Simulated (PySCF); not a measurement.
**Ways to converge the SCF of VF4**

Do solver options change the result for VF4, or only the number of cycles?

Program: PySCF 2.14.0. Level of theory: method and basis as typed in the scripts. These are calculated values, not measurements.

3 further runs of the same task are left out: 3 that didn't finish.

## 1. Starting geometry

VF4: 5 atoms, charge 0, spin multiplicity 2.

Bond lengths: V1–F2 1.723 Å, V1–F3 1.723 Å, V1–F4 1.723 Å, V1–F5 1.723 Å. Angles: F2–V1–F3 105.6°, F2–V1–F4 105.6°, F2–V1–F5 117.5°, F3–V1–F4 117.5°, F3–V1–F5 105.6°, F4–V1–F5 105.6°.

As a file:

```
atom     x (Å)     y (Å)     z (Å)
  V1   0.00000   0.00000   0.00000
  F2   1.36860   0.10400   1.04120
  F3  -1.36840  -0.10410   1.04140
  F4   0.10410   1.36860  -1.04120
  F5  -0.10420  -1.36840  -1.04140
```

## 2. The base run

Input file input.py:

```python
from pyscf import gto, scf, mp

mol = gto.M(
    atom='V 0 0 0; F 1.3686 0.104 1.0412; F -1.3684 -0.1041 1.0414; F 0.1041 1.3686 -1.0412; F -0.1042 -1.3684 -1.0414',
    basis='cc-pvdz',
    charge=0,
    spin=1,
    verbose=4,
)
mf = scf.UHF(mol)
mf.level_shift = 0.3
mf.kernel()
mp.MP2(mf, frozen=9).kernel()
mf.dip_moment()
print('orbital energies (hartree):', [e[max(0, n-3):n+3].round(4) for e, n in zip(mf.mo_energy, mol.nelec)])
```

On the command line:

```bash
OMP_NUM_THREADS=1 python input.py
```

Its log is not repeated here.

In short: E(SCF) = -1340.818113 Eh, E(MP2) − E(SCF) = -1.13428 Eh, ⟨S²⟩ = 0.757, μ = 0.00 D (of the SCF density).

No search for the lowest state was made; open d or f shells can end in a higher solution.

## 3. Level shift -0.2 hartree

Variant 1 changes level shift: 0.3 hartree → -0.2 hartree.

Edit input.py of step 2 so:

```diff
@@ -10,3 +10,3 @@
 mf = scf.UHF(mol)
-mf.level_shift = 0.3
+mf.level_shift = -0.2
 mf.kernel()
```

On the command line:

```bash
OMP_NUM_THREADS=1 python input.py
```

The program printed:

```text
PySCF version 2.14.0

[INPUT] verbose = 4
[INPUT] num. atoms = 5
[INPUT] num. electrons = 59
[INPUT] charge = 0
[INPUT] spin (= nelec alpha-beta = 2S) = 1
[INPUT] symmetry False subgroup None
[INPUT] Mole.unit = angstrom
[INPUT] Symbol           X                Y                Z      unit          X                Y                Z       unit  Magmom
[INPUT]  1 V      0.000000000000   0.000000000000   0.000000000000 AA    0.000000000000   0.000000000000   0.000000000000 Bohr   0.0
[INPUT]  2 F      1.368600000000   0.104000000000   1.041200000000 AA    2.586279174080   0.196531516955   1.967582840897 Bohr   0.0
[INPUT]  3 F     -1.368400000000  -0.104100000000   1.041400000000 AA   -2.585901228855  -0.196720489567   1.967960786122 Bohr   0.0
[INPUT]  4 F      0.104100000000   1.368600000000  -1.041200000000 AA    0.196720489567   2.586279174080  -1.967582840897 Bohr   0.0
[INPUT]  5 F     -0.104200000000  -1.368400000000  -1.041400000000 AA   -0.196909462180  -2.585901228855  -1.967960786122 Bohr   0.0

nuclear repulsion = 345.903101723916
number of shells = 27
number of NR pGTOs = 226
number of NR cGTOs = 99
basis = cc-pvdz
ecp = {}

******** <class 'pyscf.scf.uhf.UHF'> ********
method = UHF
initial guess = minao
damping factor = 0
level_shift factor = -0.2
DIIS = <class 'pyscf.scf.diis.CDIIS'>
diis_start_cycle = 1
diis_space = 8
diis_damp = 0
SCF conv_tol = 1e-09
SCF conv_tol_grad = None
SCF max_cycles = 50
direct_scf = True
direct_scf_tol = 1e-13
number electrons alpha = 30  beta = 29
Set gradient conv threshold to 3.16228e-05
init E= -1339.91103786133
[... the frontier-level lines of each cycle are left out ...]

cycle= 1 E= -1340.48660786525  delta_E= -0.576  |g|= 0.907  |ddm|=  2.8
cycle= 2 E= -1338.47164160139  delta_E= 2.01  |g|= 2.77  |ddm|= 4.63
cycle= 3 E= -1340.70067324917  delta_E= -2.23  |g|= 0.415  |ddm|= 3.78
cycle= 4 E= -1340.79217638189  delta_E= -0.0915  |g|= 0.241  |ddm|= 0.825
cycle= 5 E= -1340.8158462916  delta_E= -0.0237  |g|= 0.0594  |ddm|= 0.473
cycle= 6 E= -1340.81778396294  delta_E= -0.00194  |g|= 0.0251  |ddm|= 0.0997
cycle= 7 E= -1340.81806647444  delta_E= -0.000283  |g|= 0.00822  |ddm|= 0.0277
cycle= 8 E= -1340.81810519577  delta_E= -3.87e-05  |g|= 0.00317  |ddm|= 0.0107
cycle= 9 E= -1340.81811232385  delta_E= -7.13e-06  |g|= 0.00106  |ddm|= 0.00555
cycle= 10 E= -1340.81811288726  delta_E= -5.63e-07  |g|= 0.000363  |ddm|= 0.00199
cycle= 11 E= -1340.81811301521  delta_E= -1.28e-07  |g|= 0.000151  |ddm|= 0.000914
cycle= 12 E= -1340.81811302585  delta_E= -1.06e-08  |g|= 6.16e-05  |ddm|= 0.000208
cycle= 13 E= -1340.81811302783  delta_E= -1.98e-09  |g|= 2.18e-05  |ddm|= 0.000119
cycle= 14 E= -1340.81811302814  delta_E= -3.1e-10  |g|= 7.62e-06  |ddm|= 5.05e-05
Extra cycle  E= -1340.81811302816  delta_E= -2.09e-11  |g|= 7.61e-06  |ddm|= 1.69e-05
converged SCF energy = -1340.81811302816  <S^2> = 0.75652383  2S+1 = 2.0065132

******** <class 'pyscf.mp.ump2.UMP2'> ********
nocc = (np.int64(21), np.int64(20)), nmo = (90, 90)
frozen orbitals 9
E(UMP2) = -1341.95238839858  E_corr = -1.13427537042207
E(SCS-UMP2) = -1341.88972125147  E_corr = -1.07160822331707
E_corr(same-spin) = -0.334064101372392
E_corr(oppo-spin) = -0.800211269049675
Dipole moment(X, Y, Z, Debye): -0.00034, -0.00034,  0.00003
orbital energies (hartree): [array([-6.742e-01, -6.611e-01, -6.273e-01, -3.960e-02, -2.000e-04,
        1.620e-02]), array([-0.6669, -0.6669, -0.6659, -0.0017,  0.0382,  0.0382])]
```

Wall time 11 s (1 thread of Arm Neoverse N1, shared host).

Outcome: E(SCF) = -1340.818113 Eh (no change), 14 cycles, E(MP2) − E(SCF) = -1.13428 Eh, ⟨S²⟩ = 0.757, μ = 0.00 D (of the SCF density).

## 4. Initial guess random

Variant 2 changes initial guess: minao → random.

Edit input.py of step 2 so:

```diff
@@ -10,2 +10,3 @@
 mf = scf.UHF(mol)
+mf.init_guess = 'random'
 mf.level_shift = 0.3
```

On the command line:

```bash
OMP_NUM_THREADS=1 python input.py
```

The program printed:

```text
[... 25 set-up lines left out, the same as in an earlier log ...]
initial guess = random
[... 1 set-up line left out, the same as in an earlier log ...]
level_shift factor = 0.3
[... 11 set-up lines left out, the same as in an earlier log ...]
init E= -1339.91103786133
[... the frontier-level lines of each cycle are left out ...]

cycle= 1 E= -1339.72394047921  delta_E= 0.187  |g|= 1.18  |ddm|= 2.43
cycle= 2 E= -1339.02706528837  delta_E= 0.697  |g|= 2.43  |ddm|=  7.3
cycle= 3 E= -1340.41372561069  delta_E= -1.39  |g|= 0.974  |ddm|= 4.74
cycle= 4 E= -1340.76729438607  delta_E= -0.354  |g|= 0.247  |ddm|=  1.1
cycle= 5 E= -1340.81326858849  delta_E= -0.046  |g|= 0.0543  |ddm|= 0.599
cycle= 6 E= -1340.81725422347  delta_E= -0.00399  |g|= 0.0212  |ddm|= 0.139
cycle= 7 E= -1340.81794729971  delta_E= -0.000693  |g|= 0.00856  |ddm|= 0.0648
cycle= 8 E= -1340.81806137795  delta_E= -0.000114  |g|= 0.00421  |ddm|= 0.0182
cycle= 9 E= -1340.81809578718  delta_E= -3.44e-05  |g|= 0.00206  |ddm|= 0.00905
cycle= 10 E= -1340.81810814148  delta_E= -1.24e-05  |g|= 0.00104  |ddm|= 0.00601
cycle= 11 E= -1340.8181118205  delta_E= -3.68e-06  |g|= 0.000545  |ddm|= 0.00354
cycle= 12 E= -1340.81811282666  delta_E= -1.01e-06  |g|= 0.000257  |ddm|= 0.00218
cycle= 13 E= -1340.81811299629  delta_E= -1.7e-07  |g|= 0.000119  |ddm|= 0.000816
cycle= 14 E= -1340.81811302321  delta_E= -2.69e-08  |g|= 5.06e-05  |ddm|= 0.000341
cycle= 15 E= -1340.81811302744  delta_E= -4.23e-09  |g|= 1.79e-05  |ddm|= 0.00014
cycle= 16 E= -1340.81811302799  delta_E= -5.53e-10  |g|= 6.4e-06  |ddm|= 5.16e-05
Extra cycle  E= -1340.81811302804  delta_E= -4.82e-11  |g|= 3.41e-06  |ddm|= 1.3e-05
converged SCF energy = -1340.81811302804  <S^2> = 0.75652211  2S+1 = 2.0065115

******** <class 'pyscf.mp.ump2.UMP2'> ********
nocc = (np.int64(21), np.int64(20)), nmo = (90, 90)
frozen orbitals 9
E(UMP2) = -1341.95238945035  E_corr = -1.13427642230587
E(SCS-UMP2) = -1341.88972223803  E_corr = -1.07160920998845
E_corr(same-spin) = -0.334064419359916
E_corr(oppo-spin) = -0.800212002945952
Dipole moment(X, Y, Z, Debye): -0.00034, -0.00034,  0.00003
orbital energies (hartree): [array([-6.742e-01, -6.611e-01, -6.273e-01, -3.960e-02, -2.000e-04,
        1.620e-02]), array([-0.6669, -0.6669, -0.6659, -0.0017,  0.0382,  0.0382])]
```

Run time: 11 s. Hardware: 1 thread of Arm Neoverse N1, shared host.

Outcome: E(SCF) = -1340.818113 Eh (no change), 16 cycles, E(MP2) − E(SCF) = -1.13428 Eh, ⟨S²⟩ = 0.757, μ = 0.00 D (of the SCF density).

## 5. Side by side

```
                     run  E(SCF) (hartree)  from base (eV)  cycles  gap, α spin (eV)  SCF dipole (D)                            after the SCF
                    base      -1340.818113               0      16             15.99            0.00  MP2 correlation -30.865 eV, core frozen
level shift -0.2 hartree      -1340.818113          0.0000      14             15.99            0.00  MP2 correlation -30.865 eV, core frozen
    initial guess random      -1340.818113          0.0000      16             15.99            0.00  MP2 correlation -30.865 eV, core frozen
```

Wall time on 1 thread of Arm Neoverse N1, shared host, start-up included: base 11 s; level shift -0.2 hartree 11 s; initial guess random 11 s.

Distance from each run's final energy (log10 hartree) by cycle:

```
                     run  cycle 1  cycle 2  cycle 3  cycle 5  cycle 8  cycle 12
                    base      0.0      0.3     -0.4     -2.3     -4.3      -6.7
level shift -0.2 hartree     -0.5      0.4     -0.9     -2.6     -5.1      -8.6
    initial guess random      0.0      0.3     -0.4     -2.3     -4.3      -6.7
```

The SCF energy stays the same, to the digits that matter, with level shift -0.2 hartree or initial guess random. PySCF falls back to minao for a guess that it doesn't know or can't read, so that run repeats the base. 
